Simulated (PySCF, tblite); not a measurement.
**C2H4BrOSi radical: geometry, infrared bands and EPR parameters**

What infrared bands and EPR parameters should C2H4BrOSi radical (`O=CC[SiH]Br`) show?

Programs: tblite 0.8.0 and PySCF 2.14.0, with density-fitted response routines of our own. Each step states its level of theory. These are calculated values for one molecule in the gas phase, unless marked as measured. Atoms are numbered from 0 throughout.

## Step 1: Starting geometry

9 atoms, charge 0, multiplicity 2; geometry from: force field or distance geometry start.

Bonds of the start (Å): O0–C1 1.22, C1–C2 1.53, C2–Si3 1.84, Si3–Br4 2.26, C1–H5 1.09, C2–H6 1.12, C2–H7 1.11, Si3–H8 1.46.

## Step 2: Relaxing the molecule with GFN2-xTB

Job settings and geometry (Å):

```
{"job": {"kind": "relax", "xc": "GFN2-xTB", "basis": "xTB"}, "charge": 0, "multiplicity": 2}
O     -2.370500     0.110200    -0.538400
C     -1.155600    -0.013600    -0.628700
C     -0.305700    -0.210500     0.625000
Si     1.492400    -0.375000     0.267900
Br     2.401500     1.681600     0.447800
H     -0.684900     0.004500    -1.609900
H     -0.451900     0.729900     1.210800
H     -0.713300    -1.026700     1.258800
H      1.801600    -0.894400    -1.058600
```

The run is started by

```sh
OMP_NUM_THREADS=1 python probes_run.py task.json out
```

This one command runs all jobs of the session in turn.

The program printed:

```text
step      E/eV     max force
  0    -439.40480    2.674
  1    -439.44996    3.096
  2    -439.50459    0.463
  3    -439.51417    0.370
  4    -439.53217    0.123
  5    -439.53339    0.113
  6    -439.53785    0.151
  7    -439.53935    0.149
  8    -439.54164    0.123
  9    -439.54293    0.098
 10    -439.54388    0.069
 11    -439.54446    0.080
 12    -439.54512    0.082
 13    -439.54587    0.093
 14    -439.54668    0.083
 15    -439.54737    0.070
 16    -439.54793    0.070
 17    -439.54851    0.077
 18    -439.54931    0.101
 19    -439.55043    0.114
 20    -439.55179    0.123
 21    -439.55323    0.120
 22    -439.55463    0.129
 23    -439.55630    0.149
 24    -439.55962    0.279
 25    -439.56495    0.796
 26    -439.57468    0.512
 27    -439.58113    1.301
 28    -439.60293    0.637
 29    -439.62280    0.478
 30    -439.63510    0.806
 31    -439.65006    0.566
 32    -439.66722    0.800
 33    -439.68792    0.378
 34    -439.70541    0.716
 35    -439.72220    0.416
 36    -439.73721    0.332
 37    -439.74803    0.346
 38    -439.75724    0.409
 39    -439.76899    0.535
 40    -439.77492    0.739
 41    -439.78016    0.377
 42    -439.78614    0.570
 43    -439.79225    0.404
 44    -439.79598    0.170
 45    -439.79809    0.165
 46    -439.80155    0.185
 47    -439.80481    0.182
 48    -439.80855    0.238
 49    -439.81181    0.243
 50    -439.81722    0.202
 51    -439.82511    0.216
 52    -439.82952    0.159
 53    -439.83185    0.250
 54    -439.83370    0.121
 55    -439.83530    0.193
 56    -439.83708    0.191
 57    -439.83907    0.137
 58    -439.83957    0.107
 59    -439.84004    0.067
 60    -439.84029    0.059
 61    -439.84057    0.059
 62    -439.84081    0.063
 63    -439.84100    0.077
 64    -439.84114    0.039
 65    -439.84129    0.048
 66    -439.84158    0.060
 67    -439.84216    0.086
 68    -439.84313    0.101
 69    -439.84436    0.097
 70    -439.84553    0.082
 71    -439.84649    0.076
 72    -439.84708    0.070
 73    -439.84783    0.085
 74    -439.84904    0.129
 75    -439.85036    0.148
 76    -439.85140    0.102
 77    -439.85185    0.040
 78    -439.85186    0.084
 79    -439.85198    0.025
 80    -439.85200    0.021
 81    -439.85213    0.029
 82    -439.85227    0.044
 83    -439.85259    0.060
 84    -439.85297    0.058
 85    -439.85323    0.025
 86    -439.85328    0.013
 87    -439.85329    0.011
 88    -439.85330    0.010
```

Along the way: (not every step is listed)

```tsv
step	energy from step 0 (eV)	largest force (eV/Å)
0	0.0000	2.6741
1	-0.0452	3.0957
2	-0.0998	0.4629
3	-0.1094	0.3696
4	-0.1274	0.1235
5	-0.1286	0.1131
6	-0.1330	0.1507
7	-0.1345	0.1490
8	-0.1368	0.1230
15	-0.1426	0.0703
22	-0.1498	0.1292
29	-0.2180	0.4775
36	-0.3324	0.3318
43	-0.3875	0.4043
50	-0.4124	0.2019
57	-0.4343	0.1374
64	-0.4363	0.0389
71	-0.4417	0.0759
78	-0.4471	0.0845
83	-0.4478	0.0601
84	-0.4482	0.0585
85	-0.4484	0.0251
86	-0.4485	0.0130
87	-0.4485	0.0111
88	-0.4485	0.0100
```

Close pairs (by a distance rule), those that changed most:

```tsv
bond	before (Å)	after (Å)	change (Å)
C2–Si3	1.841	1.918	+0.077
C1–C2	1.527	1.480	-0.047
C2–H6	1.118	1.088	-0.030
C2–H7	1.111	1.088	-0.023
Si3–Br4	2.256	2.233	-0.023
O0–C1	1.225	1.206	-0.019
C1–H5	1.088	1.107	+0.018
Si3–H8	1.458	1.453	-0.004
```

The end geometry stands in the next job.

## Step 3: Infrared spectrum with GFN2-xTB

Job settings and geometry (Å):

```
{"job": {"kind": "ir", "xc": "GFN2-xTB", "basis": "xTB"}, "charge": 0, "multiplicity": 2}
O     -1.484078    -0.698560    -1.257727
C     -1.037249     0.169033    -0.549877
C     -0.427307    -0.061816     0.779149
Si     1.395661    -0.461005     0.338172
Br     2.353627     1.407210    -0.422737
H     -0.988133     1.219958    -0.893516
H     -0.493030     0.813356     1.421463
H     -0.874874    -0.925597     1.266391
H      1.568944    -1.456585    -0.706497
```

The program printed:

```text
mode    cm-1     km/mol
  1      43.8      6.57
  2     108.5     14.99
  3     121.3      6.60
  4     248.2      3.41
  5     392.9     13.99
  6     486.0     26.49
  7     500.8      5.54
  8     582.8    105.68
  9     685.2    121.18
 10     836.1     64.75
 11     907.3      7.74
 12    1005.7     33.03
 13    1114.6     77.68
 14    1138.2     16.78
 15    1375.7      8.32
 16    1430.8      5.99
 17    1731.4    486.98
 18    2334.0    236.46
 19    2769.1     92.84
 20    3008.3      6.05
 21    3016.4     14.25
```

Which atoms move in the most intense modes:

```tsv
cm⁻¹	km/mol	atoms
583	105.7	H8 93 %
685	121.2	C2 48 %, Si3 35 %
836	64.8	H6 33 %, C2 28 %, H7 26 %
1006	33.0	C2 33 %, H6 26 %, C1 20 %
1115	77.7	H6 41 %, C1 21 %, C2 19 %, H7 16 %
1731	487.0	C1 60 %, O0 38 %
2334	236.5	H8 97 %
2769	92.8	H5 94 %
```

## Step 4: EPR parameters: B3LYP/def2-TZVP-core+pcH-1

The job, as its differences from that of step 3:

```diff
@@ -1,2 +1,2 @@
-{"job": {"kind": "ir", "xc": "GFN2-xTB", "basis": "xTB"}, "charge": 0, "multiplicity": 2}
+{"job": {"kind": "epr", "basis": "pcH-1"}, "charge": 0, "multiplicity": 2}
 O     -1.484078    -0.698560    -1.257727
```

Level: UKS B3LYP, def2-TZVP-core on Br, pcH-1 on C H O Si, non-relativistic, mean-field spin-orbit, GIAO.

The program printed:

```text
UKS, coarse grid
  cycle   1  E = -3017.36423538  |g| = 1.67e+00
  cycle   2  E = -3015.79849666  |g| = 1.83e+00
  cycle   3  E = -3016.69684799  |g| = 1.36e+00
  cycle   4  E = -3017.49688310  |g| = 3.51e-01
  cycle   5  E = -3017.52008053  |g| = 2.33e-01
  cycle   6  E = -3017.55199721  |g| = 2.48e-02
  cycle   7  E = -3017.55226605  |g| = 1.75e-02
  cycle   8  E = -3017.55243591  |g| = 4.24e-03
  cycle   9  E = -3017.55244424  |g| = 1.31e-03
  cycle  10  E = -3017.55244555  |g| = 5.40e-04
UKS, final grid
  cycle   1  E = -3017.55245177  |g| = 7.07e-04
  cycle   2  E = -3017.55245134  |g| = 1.40e-03
  cycle   3  E = -3017.55245201  |g| = 1.73e-04
  cycle   4  E = -3017.55245203  |g| = 7.74e-05
  cycle   5  E = -3017.55245205  |g| = 3.36e-05
  cycle   6  E = -3017.55245205  |g| = 2.14e-05
E = -3017.55245205 Eh   <S^2> = 0.7529 (exact 0.7500)
g shifts (ppm)      1          2          3
  rmc          -179       -179       -179
  gc             11         76         73
  oz_so        -207      16683      36087
  total        -375      16580      35982
hyperfine (MHz)  atom isotope    a_iso     a_fc   dipolar eigenvalues
    0   17O      -5.35      -5.18    -23.21     10.48     12.73
    1   13C      16.71      16.72     -6.11     -0.48      6.59
    2   13C      22.50      22.35     -5.69     -5.36     11.05
    3  29Si    -603.85    -602.63   -154.96     76.19     78.77
    4  79Br      44.79      42.15   -100.21    -86.75    186.97
    5    1H       5.03       5.02     -1.95     -0.90      2.85
    6    1H      -0.08      -0.16     -4.43     -2.14      6.56
    7    1H       0.57       0.56     -4.38     -2.20      6.59
    8    1H     103.51     103.35     -7.85      0.64      7.21
```

Wall time 93 s (1 thread of Arm Neoverse V2, shared host); peak memory 1 GiB.

Principal g values 2.00194, 2.01890, 2.03830; g(iso) = 2.01972, against 2.00232 for a free electron.

Mean a(iso) over the nuclei that a row names, and the largest dipolar term of the row (other rows stand at the frozen geometry):

```tsv
nuclei	isotope	a(iso) (MHz)	a(iso) (G, at g = 2.0023)	largest dipolar term (MHz)
Si3	29Si	-603.9	-215.5	-155.0
H8	1H	103.5	36.9	-7.8
Br4	79Br	44.8	16.0	187.0
C2	13C	22.5	8.0	11.1
C1	13C	16.7	6.0	6.6
O0	17O	-5.4	-1.9	-23.2
H5	1H	5.0	1.8	2.9
H6, H7	1H	0.2	0.1	6.6
```

Mulliken spin populations:

```tsv
atom	value (e)
O0	0.06
C1	-0.01
C2	0.02
Si3	0.82
Br4	0.07
H5	0.00
H6	0.00
H7	0.00
H8	0.04
```

In first order the couplings over 0.8 MHz of 1H, 79Br give 16 distinct lines over 86.7 G, if the averaged nuclei exchange fast; the same motion can average rows kept apart here too.

The fields below are evaluated on a grid from the run's orbitals.

ELF in a plane through or near 2 of the atoms.

Ten even steps from '0' (0.00) to '9' (1.00):
```
0000000000000000000000000000
0000000000000000000000000000
0000001111000000000000000000
0000134554200014651000000000
0002467777520079997100000000
0015678888630199998100000000
0136786458730199997100000000
0137886457520179985210000000
0136788776420143405421000000
0014566555321154126431000000
0002222332123245445321000000
0000000242123211112210000000
0000001477553200000000000000
0000001589983100000000000000
0000001357761000000000000000
0000000123320000000000000000
0000000000000000000000000000
0000000000000000000000000000
0000000000000000000000000000
0000000000000000000000000000
```
The map spans 10.1 Å across and 8.3 Å up, centred on the molecule. Atoms in the plane (x, y in Å): C1 (1.0, 0.4), H5 (0.9, 1.5).

On the surface of density 0.002 e/bohr³ the electrostatic potential runs from -1.57 V near O0 to 1.43 V near H7.

The spin density lies nearest to Si3 63 %; Br4 11 %; H8 10 %.

## Step 5: Results

| quantity | value |
| --- | --- |
| strongest single infrared mode (GFN2-xTB) | 1731 cm⁻¹, 487 km/mol |
| zero-point energy (GFN2-xTB) | 34.1 kcal/mol |
| g(iso) (B3LYP) | 2.01972 |
| ⟨S²⟩ | 0.753 (exact 0.75) |
| largest a(iso) (averaged by class) | 29Si on Si3, -603.9 MHz |
| potential on the surface of density 0.002 e/bohr³, 1st and 99th percentile | -1.57 V and 1.43 V |

Over 88 steps the energy fell by 0.448 eV; of the close pairs, C2–Si3 changed most, 1.841 to 1.918 Å. All 21 modes are real, so the xTB geometry is a minimum. The strongest single mode, at 1731 cm⁻¹, moves mainly C1 and O0. GFN2-xTB is a fitted tight-binding method: band positions and strengths are rough. Its intensities can rank the bands wrongly. Most of the unpaired spin sits on Si3 (0.82 e). The isotropic g lies 17.4 ppt above the free-electron value. The hyperfine terms hold no scalar relativity, which the heavier nuclei need. These values are for one conformer; the search (at its own cheap level) found 2 more, at 0.00, 3.86 kcal/mol (those within 0.05 may be mirror or relabelled copies), and measured spectra average over such forms.
